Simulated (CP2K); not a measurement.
# SiF4 (silicon tetrafluoride): Pade/SZV-MOLOPT-SR-GTH (core potential)

What is the vertical electron affinity of SiF4 (silicon tetrafluoride) at Pade/SZV-MOLOPT-SR-GTH (core potential)? 

The results are computed with CP2K 2026.2.

1 further run of the same task is left out (set aside as unsound or not needed).

### 1 The structure to begin with

SiF4 has 5 atoms, charge 0, and is taken as a singlet. As SMILES, `F[Si](F)(F)F`. The shape is that of a PBE0-D4/def2-TZVP optimisation.

Bond lengths: F1–Si2 1.562 Å, Si2–F3 1.562 Å, Si2–F4 1.562 Å, Si2–F5 1.562 Å. Angles: F1–Si2–F3 109.5°, F1–Si2–F4 109.5°, F1–Si2–F5 109.5°, F3–Si2–F4 109.5°, F3–Si2–F5 109.5°, F4–Si2–F5 109.5°.

### 2 A single-point energy at Pade/SZV-MOLOPT-SR-GTH (core potential)

Input file run.inp:

```
&GLOBAL
   PROJECT_NAME run
   RUN_TYPE ENERGY
   PRINT_LEVEL MEDIUM
&END GLOBAL

&FORCE_EVAL
   METHOD QUICKSTEP
   &DFT
      BASIS_SET_FILE_NAME BASIS_MOLOPT
      POTENTIAL_FILE_NAME GTH_POTENTIALS
      CHARGE 0
      MULTIPLICITY 1
      &QS
         METHOD GPW
         EPS_DEFAULT 1.0E-10
      &END QS
      # real-space grids
      &MGRID
         CUTOFF 400
         REL_CUTOFF 50
         NGRIDS 4
      &END MGRID
      # no periodic images
      &POISSON
         PERIODIC NONE
         POISSON_SOLVER WAVELET
      &END POISSON
      &SCF
         SCF_GUESS ATOMIC
         EPS_SCF 1.0E-06
         MAX_SCF 100
         ADDED_MOS 5
         &DIAGONALIZATION
            ALGORITHM STANDARD
         &END DIAGONALIZATION
         &MIXING
            METHOD DIRECT_P_MIXING
            ALPHA 0.4
         &END MIXING
      &END SCF
      # exchange and correlation
      &XC
         &XC_FUNCTIONAL PADE
         &END XC_FUNCTIONAL
      &END XC
      &PRINT
         &MOMENTS
            PERIODIC F
            REFERENCE COM
            MAX_MOMENT 1
         &END MOMENTS
         &MO ON
            ENERGIES T
            OCCUPATION_NUMBERS T
            NDIGITS 6
            &EACH
               QS_SCF 0
            &END EACH
            ADD_LAST NUMERIC
         &END MO
         &HIRSHFELD OFF
         &END HIRSHFELD
      &END PRINT
   &END DFT
   &SUBSYS
      &CELL
         ABC [angstrom] 12.5 12.5 12.5
         PERIODIC NONE
      &END CELL
      &COORD
         SCALED T
         F    0.49809480   0.42958120   0.59870000
         Si   0.48663880   0.49293560   0.49162320
         F    0.40287080   0.58448920   0.50616320
         F    0.44846040   0.41551080   0.40130000
         F    0.59712920   0.54216120   0.46032960
      &END COORD
      &KIND F
         BASIS_SET SZV-MOLOPT-SR-GTH-q7
         POTENTIAL GTH-PADE-q7
      &END KIND
      &KIND Si
         BASIS_SET SZV-MOLOPT-SR-GTH-q4
         POTENTIAL GTH-PADE-q4
      &END KIND
   &END SUBSYS
&END FORCE_EVAL
```

The run is started by

```
$ OMP_NUM_THREADS=1 cp2k.psmp run.inp > run.out
```

Standard output, cut to the lines that bear on the results:

```text
CP2K| version string:                                       CP2K version 2026.2
[...]
 GLOBAL| Method name                                                        CP2K
[...]
 GLOBAL| Run type                                                         ENERGY
[...]
 *** WARNING in qs_environment.F:2210 :: More added MOs requested than     ***
 *** available. The full set of unoccupied MOs will be used. Use           ***
 *** 'ADDED_MOS -1' to always use all available MOs and to get rid of this ***
[...]
 DFT| Spin restricted Kohn-Sham (RKS) calculation                            RKS
 DFT| Multiplicity                                                             1
[...]
 DFT| Charge                                                                   0
[...]
 FUNCTIONAL| PADE:
 QS| Method:                                                                 GPW
[...]
 QS| Density cutoff [a.u.]:                                                200.0
[...]
 QS| Relative density cutoff [a.u.]:                                        25.0
[...]
                             - Atoms:                                          5
[...]
                             - Spherical basis functions:                     20
[...]
 Number of electrons:                                                         32
[...]
     1 P_Mix/Diag. 0.40E+00    2.3     1.85970721      -100.8693307556 -1.01E+02
[...]
    11 DIIS/Diag.  0.48E-06    1.8     0.00000073      -100.6318545360 -4.10E-09
  *** SCF run converged in    11 steps ***
[...]
  Overlap energy of the core charge distribution:               0.00000007151433
  Self energy of the core charge distribution:               -263.27557734444281
  Core Hamiltonian energy:                                     76.22423125150256
  Hartree energy:                                             106.22351758838678
  Exchange-correlation energy:                                -19.80402610296683
  Total energy:                                              -100.63185453600600
[...]
                     Mulliken Population Analysis
 #  Atom  Element  Kind  Atomic population                           Net charge
       1     F        1          7.491597                             -0.491597
       2     Si       2          2.033698                              1.966302
       3     F        1          7.491558                             -0.491558
       4     F        1          7.491582                             -0.491582
       5     F        1          7.491565                             -0.491565
 # Total charge                             32.000000                 -0.000000
[...]
  Dipole moment [Debye]
    X=  0.1353425E-03 Y=  0.8452305E-04 Z= -0.3901980E-04  Total=      0.0001643
 ENERGY| Total FORCE_EVAL ( QS ) energy [hartree]           -100.631854536006003
[...]
```

It took 22 s on 1 thread of Arm Neoverse V1, shared host; peak memory 1.3 GiB.

### 3 The doublet anion at the same level

Input file job.inp:

```
&GLOBAL
  PROJECT_NAME job
  RUN_TYPE ENERGY
  PRINT_LEVEL MEDIUM
&END GLOBAL

&FORCE_EVAL
  METHOD QUICKSTEP
  &DFT
    BASIS_SET_FILE_NAME BASIS_MOLOPT
    POTENTIAL_FILE_NAME GTH_POTENTIALS
    CHARGE -1
    MULTIPLICITY 2
    SPIN_POLARIZED T
    &QS
      METHOD GPW
      EPS_DEFAULT 1.0E-10
    &END QS
    # plane-wave cutoff in Ry
    &MGRID
      CUTOFF 400
      REL_CUTOFF 50
      NGRIDS 4
    &END MGRID
    &POISSON
      PERIODIC NONE
      POISSON_SOLVER WAVELET
    &END POISSON
    # SCF settings
    &SCF
      SCF_GUESS ATOMIC
      EPS_SCF 1.0E-06
      MAX_SCF 100
      ADDED_MOS 5
      &DIAGONALIZATION
        ALGORITHM STANDARD
      &END DIAGONALIZATION
      &MIXING
        METHOD BROYDEN_MIXING
        ALPHA 0.2
        NBUFFER 8
      &END MIXING
    &END SCF
    &XC
      &XC_FUNCTIONAL PADE
      &END XC_FUNCTIONAL
    &END XC
    # extra output
    &PRINT
      &MOMENTS
        PERIODIC F
        REFERENCE COM
        MAX_MOMENT 1
      &END MOMENTS
      &MO ON
        ENERGIES T
        OCCUPATION_NUMBERS T
        NDIGITS 6
        &EACH
          QS_SCF 0
        &END EACH
        ADD_LAST NUMERIC
      &END MO
      &HIRSHFELD OFF
      &END HIRSHFELD
    &END PRINT
  &END DFT
  # atoms, cell and kinds
  &SUBSYS
    # box in angstrom
    &CELL
      ABC 12.5 12.5 12.5
      PERIODIC NONE
    &END CELL
    &COORD
      F      0.143200    -0.791930     1.338460
      Si     0.000000     0.000000     0.000000
      F     -1.047100     1.144420     0.181750
      F     -0.477230    -0.967810    -1.129040
      F      1.381130     0.615320    -0.391170
    &END COORD
    &TOPOLOGY
      &CENTER_COORDINATES
      &END CENTER_COORDINATES
    &END TOPOLOGY
    &KIND F
      BASIS_SET SZV-MOLOPT-SR-GTH-q7
      POTENTIAL GTH-PADE-q7
    &END KIND
    &KIND Si
      BASIS_SET SZV-MOLOPT-SR-GTH-q4
      POTENTIAL GTH-PADE-q4
    &END KIND
  &END SUBSYS
&END FORCE_EVAL
```

The run is started by

```
$ OMP_NUM_THREADS=1 cp2k.psmp -i job.inp -o job.out
```

Standard output, cut to the lines that bear on the results:

```text
CP2K| version string:                                       CP2K version 2026.2
[...]
 GLOBAL| Method name                                                        CP2K
[...]
 GLOBAL| Run type                                                         ENERGY
[...]
 *** WARNING in qs_environment.F:2191 :: More ADDED_MOs requested for beta ***
 *** spin than available.                                                  ***
 *** WARNING in qs_environment.F:2210 :: More added MOs requested than     ***
 *** available. The full set of unoccupied MOs will be used. Use           ***
 *** 'ADDED_MOS -1' to always use all available MOs and to get rid of this ***
[...]
 DFT| Spin unrestricted (spin-polarized) Kohn-Sham calculation               UKS
 DFT| Multiplicity                                                             2
[...]
 DFT| Charge                                                                  -1
[...]
 FUNCTIONAL| PADE:
 QS| Method:                                                                 GPW
[...]
 QS| Density cutoff [a.u.]:                                                200.0
[...]
 QS| Relative density cutoff [a.u.]:                                        25.0
[...]
                             - Atoms:                                          5
[...]
                             - Spherical basis functions:                     20
[...]
 Number of electrons:                                                         17
[...]
     1 NoMix/Diag. 0.20E+00    2.9     0.90942773      -101.3570039643 -1.01E+02
[...]
    25 Broy./Diag. 0.20E+00    3.6     0.00000080      -100.4564355331  1.40E-06
  *** SCF run converged in    25 steps ***
[...]
  Overlap energy of the core charge distribution:               0.00000007151433
  Self energy of the core charge distribution:               -263.27557734444281
  Core Hamiltonian energy:                                     78.97153047049628
  Hartree energy:                                             104.31233133976352
  Exchange-correlation energy:                                -20.46472007040826
  Total energy:                                              -100.45643553307696
[...]
  Ideal and single determinant S**2 :                    0.750000       0.750264
[...]
  Dipole moment [Debye]
    X= -0.1464015E-03 Y=  0.2722971E-03 Z= -0.1800227E-03  Total=      0.0003578
 ENERGY| Total FORCE_EVAL ( QS ) energy [hartree]           -100.456435533076956
[...]
```

Wall time 91 s (1 thread of Arm Neoverse V1, shared host); peak memory 3.9 GiB.

### 4 Summary of results

Level: Pade/SZV-MOLOPT-SR-GTH (core potential).

| quantity | value |
| --- | --- |
| singlet SiF4: total energy | -100.63185 Eh |
| singlet SiF4: dipole moment | 0.00 D |
| singlet SiF4: HOMO energy | -10.24 eV |
| singlet SiF4: LUMO energy | -0.01 eV |
| singlet SiF4: HOMO–LUMO gap | 10.23 eV |
| doublet anion: total energy | -100.45644 Eh |
| doublet anion: HOMO energy (highest over α and β) | 9.60 eV |
| doublet anion: LUMO energy (lowest over α and β) | 10.37 eV |
| doublet anion: ⟨S²⟩ | 0.750 |
| vertical electron affinity (to the doublet anion) | -4.773 eV |

In words: The anion lies 4.77 eV (461 kJ/mol) above the neutral: the electron isn't bound at this level, and such a value depends on the basis. Without diffuse functions anions come out too high. In a minimal basis such a difference can be off by several eV, whatever the method. The HOMO (doublet anion) lies at positive energy, 9.60 eV; only total energies tell whether the electron is bound.
